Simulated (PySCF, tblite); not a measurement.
# C₂H₁₁BGa₃N₃, a small molecule taken as a stand-in for a surface group (gallium nitride ring): infrared bands, NMR shifts, core binding energies and electronic excitations, part 2 of 2

tblite 0.8.0 and PySCF 2.14.0. Atoms count from 0, parts from 1. The steps go on from the part before.

## 6. Excited states and response: CAM-B3LYP/def2-SVP

What the job is given:

```
{"job": {"kind": "uv", "xc": "CAM-B3LYP", "basis": "def2-SVP", "nstates": 6, "ntriplets": 2, "ip": false}, "charge": 0, "multiplicity": 1}
N      0.894364    -1.661510    -0.150823
Ga     0.127901    -3.317344    -0.317628
N     -1.707747    -3.393376    -0.335660
Ga    -2.744442    -1.882613    -0.197291
N     -1.870308    -0.279992    -0.041769
Ga    -0.007394    -0.016525    -0.000624
B      0.932589     1.851910     0.186133
C      0.015925     3.105284     0.339421
C      2.492330     1.879379     0.156308
H      1.913926    -1.649869    -0.149053
H      0.956374    -4.626472    -0.439696
H     -2.163585    -4.298844    -0.425298
H     -4.293068    -2.004681    -0.217305
H     -2.471187     0.539987     0.039479
H     -0.533087     3.025674     1.282597
H     -0.755057     3.116413    -0.435911
H      0.521396     4.069516     0.331483
H      2.907984     1.131155     0.836846
H      2.956094     2.838861     0.378421
H      2.826991     1.573048    -0.839629
```

Method: TDDFT CAM-B3LYP/def2-SVP, vertical, gas phase, core orbitals frozen in the response.

What it wrote:

```text
coarse grid: 80344 points
cycle   1  E = -6045.6560257307  dE = -7.209e-01  |g| = 1.135e+00  |ddm| = 4.735e+00
cycle   2  E = -6045.4578915250  dE =  1.981e-01  |g| = 1.520e+00  |ddm| = 1.854e+00
cycle   3  E = -6045.8891333672  dE = -4.312e-01  |g| = 1.273e-01  |ddm| = 1.143e+00
cycle   4  E = -6045.8926320305  dE = -3.499e-03  |g| = 5.619e-02  |ddm| = 1.537e-01
cycle   5  E = -6045.8932345307  dE = -6.025e-04  |g| = 1.083e-02  |ddm| = 5.358e-02
cycle   6  E = -6045.8932578018  dE = -2.327e-05  |g| = 4.398e-03  |ddm| = 1.355e-02
cycle   7  E = -6045.8932622199  dE = -4.418e-06  |g| = 1.838e-03  |ddm| = 5.515e-03
final grid: 165568 points
cycle   8  E = -6045.8932601141  dE =  7.047e-07  |g| = 2.643e-03  |ddm| = 3.538e-03
cycle   9  E = -6045.8932580197  dE =  2.094e-06  |g| = 4.058e-03  |ddm| = 4.767e-03
cycle  10  E = -6045.8932616353  dE = -3.616e-06  |g| = 1.949e-04  |ddm| = 2.913e-03
cycle  11  E = -6045.8932616419  dE = -6.581e-09  |g| = 2.455e-05  |ddm| = 1.478e-04
cycle  12  E = -6045.8932616421  dE = -2.228e-10  |g| = 1.597e-05  |ddm| = 6.033e-05
converged SCF energy = -6045.8932616421

Static polarisability (au): isotropic 129.709, principal 83.909 141.186 164.032

Singlet excitations
state   eV       nm        f      main configurations
  1   3.8589    321.3   0.00713   H-2->L 0.94
  2   4.7257    262.4   0.02646   H->L 0.93
  3   5.1589    240.3   0.10447   H-1->L 0.87, H-4->L 0.10
  4   5.8727    211.1   0.00011   H-7->L 0.41, H-3->L 0.27, H-5->L 0.25
  5   5.9497    208.4   0.06479   H-1->L+1 0.85
  6   5.9660    207.8   0.00007   H->L+2 0.85

Triplet excitations (Tamm-Dancoff, eV): 3.0688 4.3225
```

It took 2.4 min on 1 thread of Intel Xeon at 2.50GHz, shared host; peak memory 1.4 GiB.

Frontier orbitals and where they lie:

| orbital | eV | atoms |
| --- | --- | --- |
| HOMO−3 | -8.94 | N2 21 %, H10 16 %, H12 16 % |
| HOMO−2 | -8.03 | B6 30 %, Ga5 24 %, N4 10 % |
| HOMO−1 | -7.99 | N2 50 %, N4 14 %, N0 14 % |
| HOMO | -7.96 | N0 40 %, N4 40 %, Ga3 7 % |
| LUMO | -0.51 | B6 50 %, Ga5 30 % |
| LUMO+1 | 1.07 | Ga3 44 %, Ga1 44 %, N4 4 % |
| LUMO+2 | 1.31 | Ga5 22 %, Ga1 17 %, Ga3 17 % |

With each of the 6 states as a Gaussian band of 0.4 eV half-width at 1/e, the curve within the window shown has maxima at 318 nm (ε 300), 242 nm (ε 4,600), 210 nm (ε 2,700) L/(mol cm). Beyond the last state computed it falls off for lack of states. The curve at chosen wavelengths:

(nm, ε (L/mol/cm)): (198, 1409), (205, 2493), (213, 2651), (220, 2447), (227, 2996), (234, 4051), (242, 4633), (249, 4196), (256, 3272), (264, 2196), (271, 1456), (278, 927), (285, 584), (293, 376), (300, 306), (307, 294), (314, 299), (322, 298), (329, 278), (336, 244), (344, 194), (351, 149), (358, 109), (365, 77), (373, 49), (380, 32)

Ground-state properties from the same run:

| property | computed |
| --- | --- |
| dipole moment (D) | 2.27 |
| polarisability (Å³) | 19.22 |
| HOMO–LUMO gap (eV) | 7.46 |
| −ε(HOMO) (eV) | 7.97 |

## 7. Excited states and response: PBE0/def2-SVPD in chloroform

Same as in step 6 but for these lines:

```diff
@@ -1,2 +1,2 @@
-{"job": {"kind": "uv", "xc": "CAM-B3LYP", "basis": "def2-SVP", "nstates": 6, "ntriplets": 2, "ip": false}, "charge": 0, "multiplicity": 1}
+{"job": {"kind": "uv", "xc": "PBE0", "basis": "def2-SVPD", "nstates": 10, "ntriplets": 4, "tda": false, "solvent": "chloroform", "scf": {"guess": "sap"}, "grid": 3}, "charge": 0, "multiplicity": 1}
 N      0.894364    -1.661510    -0.150823
```

Level: TDDFT PBE0/def2-SVPD, vertical, IEF-PCM chloroform (non-equilibrium linear response), core orbitals frozen in the response.

What it wrote:

```text
final grid: 254592 points
cycle   1  E = -6022.6070277670  dE =  1.673e+01  |g| = 6.554e+00  |ddm| = 8.981e+01
cycle   2  E = -5809.9441624958  dE =  2.127e+02  |g| = 1.904e+01  |ddm| = 1.329e+02
cycle   3  E = -6032.8244030789  dE = -2.229e+02  |g| = 6.563e+00  |ddm| = 1.019e+02
cycle   4  E = -6043.2027165496  dE = -1.038e+01  |g| = 1.562e+00  |ddm| = 1.102e+01
cycle   5  E = -6044.2161585926  dE = -1.013e+00  |g| = 1.266e+00  |ddm| = 4.284e+00
cycle   6  E = -6044.6170189648  dE = -4.009e-01  |g| = 2.841e-01  |ddm| = 2.044e+00
cycle   7  E = -6044.6261982840  dE = -9.179e-03  |g| = 2.001e-01  |ddm| = 6.409e-01
cycle   8  E = -6044.6360474747  dE = -9.849e-03  |g| = 5.528e-02  |ddm| = 2.798e-01
cycle   9  E = -6044.6367994374  dE = -7.520e-04  |g| = 1.516e-02  |ddm| = 8.467e-02
cycle  10  E = -6044.6368562333  dE = -5.680e-05  |g| = 5.631e-03  |ddm| = 2.428e-02
cycle  11  E = -6044.6368644013  dE = -8.168e-06  |g| = 1.530e-03  |ddm| = 8.867e-03
cycle  12  E = -6044.6368648401  dE = -4.388e-07  |g| = 4.880e-04  |ddm| = 2.343e-03
cycle  13  E = -6044.6368648848  dE = -4.472e-08  |g| = 1.776e-04  |ddm| = 7.920e-04
cycle  14  E = -6044.6368648910  dE = -6.148e-09  |g| = 7.672e-05  |ddm| = 2.622e-04
cycle  15  E = -6044.6368648922  dE = -1.233e-09  |g| = 1.806e-05  |ddm| = 1.069e-04
cycle  16  E = -6044.6368648923  dE = -4.547e-11  |g| = 8.416e-06  |ddm| = 3.363e-05
converged SCF energy = -6044.6368648923

Static polarisability (au): isotropic 186.462, principal 132.368 204.418 222.601

Singlet excitations
state   eV       nm        f      main configurations
  1   3.7745    328.5   0.00836   H->L 0.98
  2   4.3526    284.9   0.03394   H-1->L 0.98
  3   4.5740    271.1   0.09338   H-2->L 0.97
  4   5.4211    228.7   0.00001   H-3->L 0.89, H-5->L 0.09
  5   5.5129    224.9   0.00001   H-1->L+1 0.94
  6   5.5870    221.9   0.00689   H-4->L 0.79, H->L+1 0.13
  7   5.5881    221.9   0.00290   H-2->L+1 0.90
  8   5.6786    218.3   0.06996   H-2->L+2 0.91
  9   5.7223    216.7   0.19234   H->L+1 0.85, H-4->L 0.14
 10   5.7644    215.1   0.00157   H->L+2 0.92

Triplet excitations (Tamm-Dancoff, eV): 2.9466 4.0666 4.2609 5.1614
```

Wall time 6.5 min (1 thread of Intel Xeon at 2.50GHz, shared host); peak memory 1.9 GiB.

In short: HOMO -6.72 eV, LUMO -1.51 eV; lowest singlet 3.77 eV.

## 8. NMR shieldings: B97-D/6-311G-star

Same as in step 7 but for these lines:

```diff
@@ -1,2 +1,2 @@
-{"job": {"kind": "uv", "xc": "PBE0", "basis": "def2-SVPD", "nstates": 10, "ntriplets": 4, "tda": false, "solvent": "chloroform", "scf": {"guess": "sap"}, "grid": 3}, "charge": 0, "multiplicity": 1}
+{"job": {"kind": "nmr", "xc": "B97-D", "basis": "6-311G-star", "pop": false, "scf": {"max_cycle": 74}}, "charge": 0, "multiplicity": 1}
 N      0.894364    -1.661510    -0.150823
```

With the program's defaults for keys left out, this is: B97-D/6-311G-star.

What it wrote:

```text
KeyError: 'Basis set 6-311G-star does not exist'
```

It took 0.01 s on 1 thread of Intel Xeon at 2.50GHz, shared host.

Why it failed: The input was refused with the message shown. The remedy is to check the setting that the message names.

## 9. Comparing the runs: electronic excitations

Excitations and ground-state properties, with basis size and wall time:

| run | lowest singlet (eV) | brightest (eV) | f | gap (eV) | α (Å³) | μ (D) | functions | time |
| --- | --- | --- | --- | --- | --- | --- | --- | --- |
| CAM-B3LYP/def2-SVP | 3.86 | 5.16 | 0.104 | 7.46 | 19.22 | 2.27 | 235 | 2.4 min |
| PBE0/def2-SVPD in chloroform | 3.77 | 5.72 | 0.192 | 5.21 | 27.63 | 2.68 | 322 | 6.5 min |

## 10. Summary of results

What follows sums up all 2 parts.

| quantity | value |
| --- | --- |
| strongest single infrared mode (GFN2-xTB) | 1651 cm⁻¹ |
| ¹³C shifts against TMS (PBE0/pcSseg-1, means over atoms taken as alike) | 26.4 ppm |
| ¹H shifts against TMS (PBE0/pcSseg-1, means over atoms taken as alike) | 5.71, 3.83, 3.77, 2.10, 1.76, 1.65 ppm |
| ¹⁵N shifts against NH3 (PBE0/pcSseg-1, means over atoms taken as alike) | 97.0, 96.6 ppm |
| ¹¹B shifts against BF3·OEt2 (PBE0/pcSseg-1) | 111.1 ppm |
| shieldings of Ga (PBE0/pcSseg-1, a mean where the table joins atoms) | Ga1 1323.8, Ga5 1367.2 ppm |
| N1s binding energies, SCAN/pcX-2 | N2 402.92, N4 402.80 eV |
| lowest singlet (CAM-B3LYP/def2-SVP) | 3.86 eV (321 nm), f = 0.007 |
| brightest single state of those computed | state 3, 5.16 eV, f = 0.104 |
| lowest triplet | 3.07 eV |
| range of the lowest singlet | 3.77 to 3.86 eV |
| runs | 7, of which 1 failed and 0 ended on unsound input |

**Reading.** No mode is imaginary at GFN2-xTB; the softest lies at 26 cm⁻¹. At PBE0/pcSseg-1: Shielding is most anisotropic at Ga5 (span 247 ppm, paramagnetic term -1275 ppm). N2 (nitrogen bonded to 2 Ga, H) binds its N1s electron 0.12 eV more tightly than N4 (nitrogen bonded to 2 Ga, H). The first singlet state (HOMO−2→LUMO 0.94) lies at 3.86 eV and is weak; of the 6 states computed, the strongest absorption comes from state 3 at 5.16 eV. The lowest triplet lies 0.79 eV below the lowest singlet (triplets in Tamm-Dancoff, singlets in full TDDFT). The lowest singlet runs from 3.77 eV (PBE0/def2-SVPD in chloroform) to 3.86 eV (CAM-B3LYP/def2-SVP), while the orbital gap spans 5.21 to 7.46 eV. The lowest state need not be the same one in every run. The runs solved for a few states only, so the brightest column depends on that window. Tight-binding geometries are rough for metal atoms; that holds for every run here that uses one unrelaxed. Spin-orbit coupling is left out, which matters for shieldings and couplings at and beside the heavy atoms. A capped cluster stands for the solid here, so long-range fields and strain are missing, and bands or shifts of the capping hydrogens have no counterpart in it.
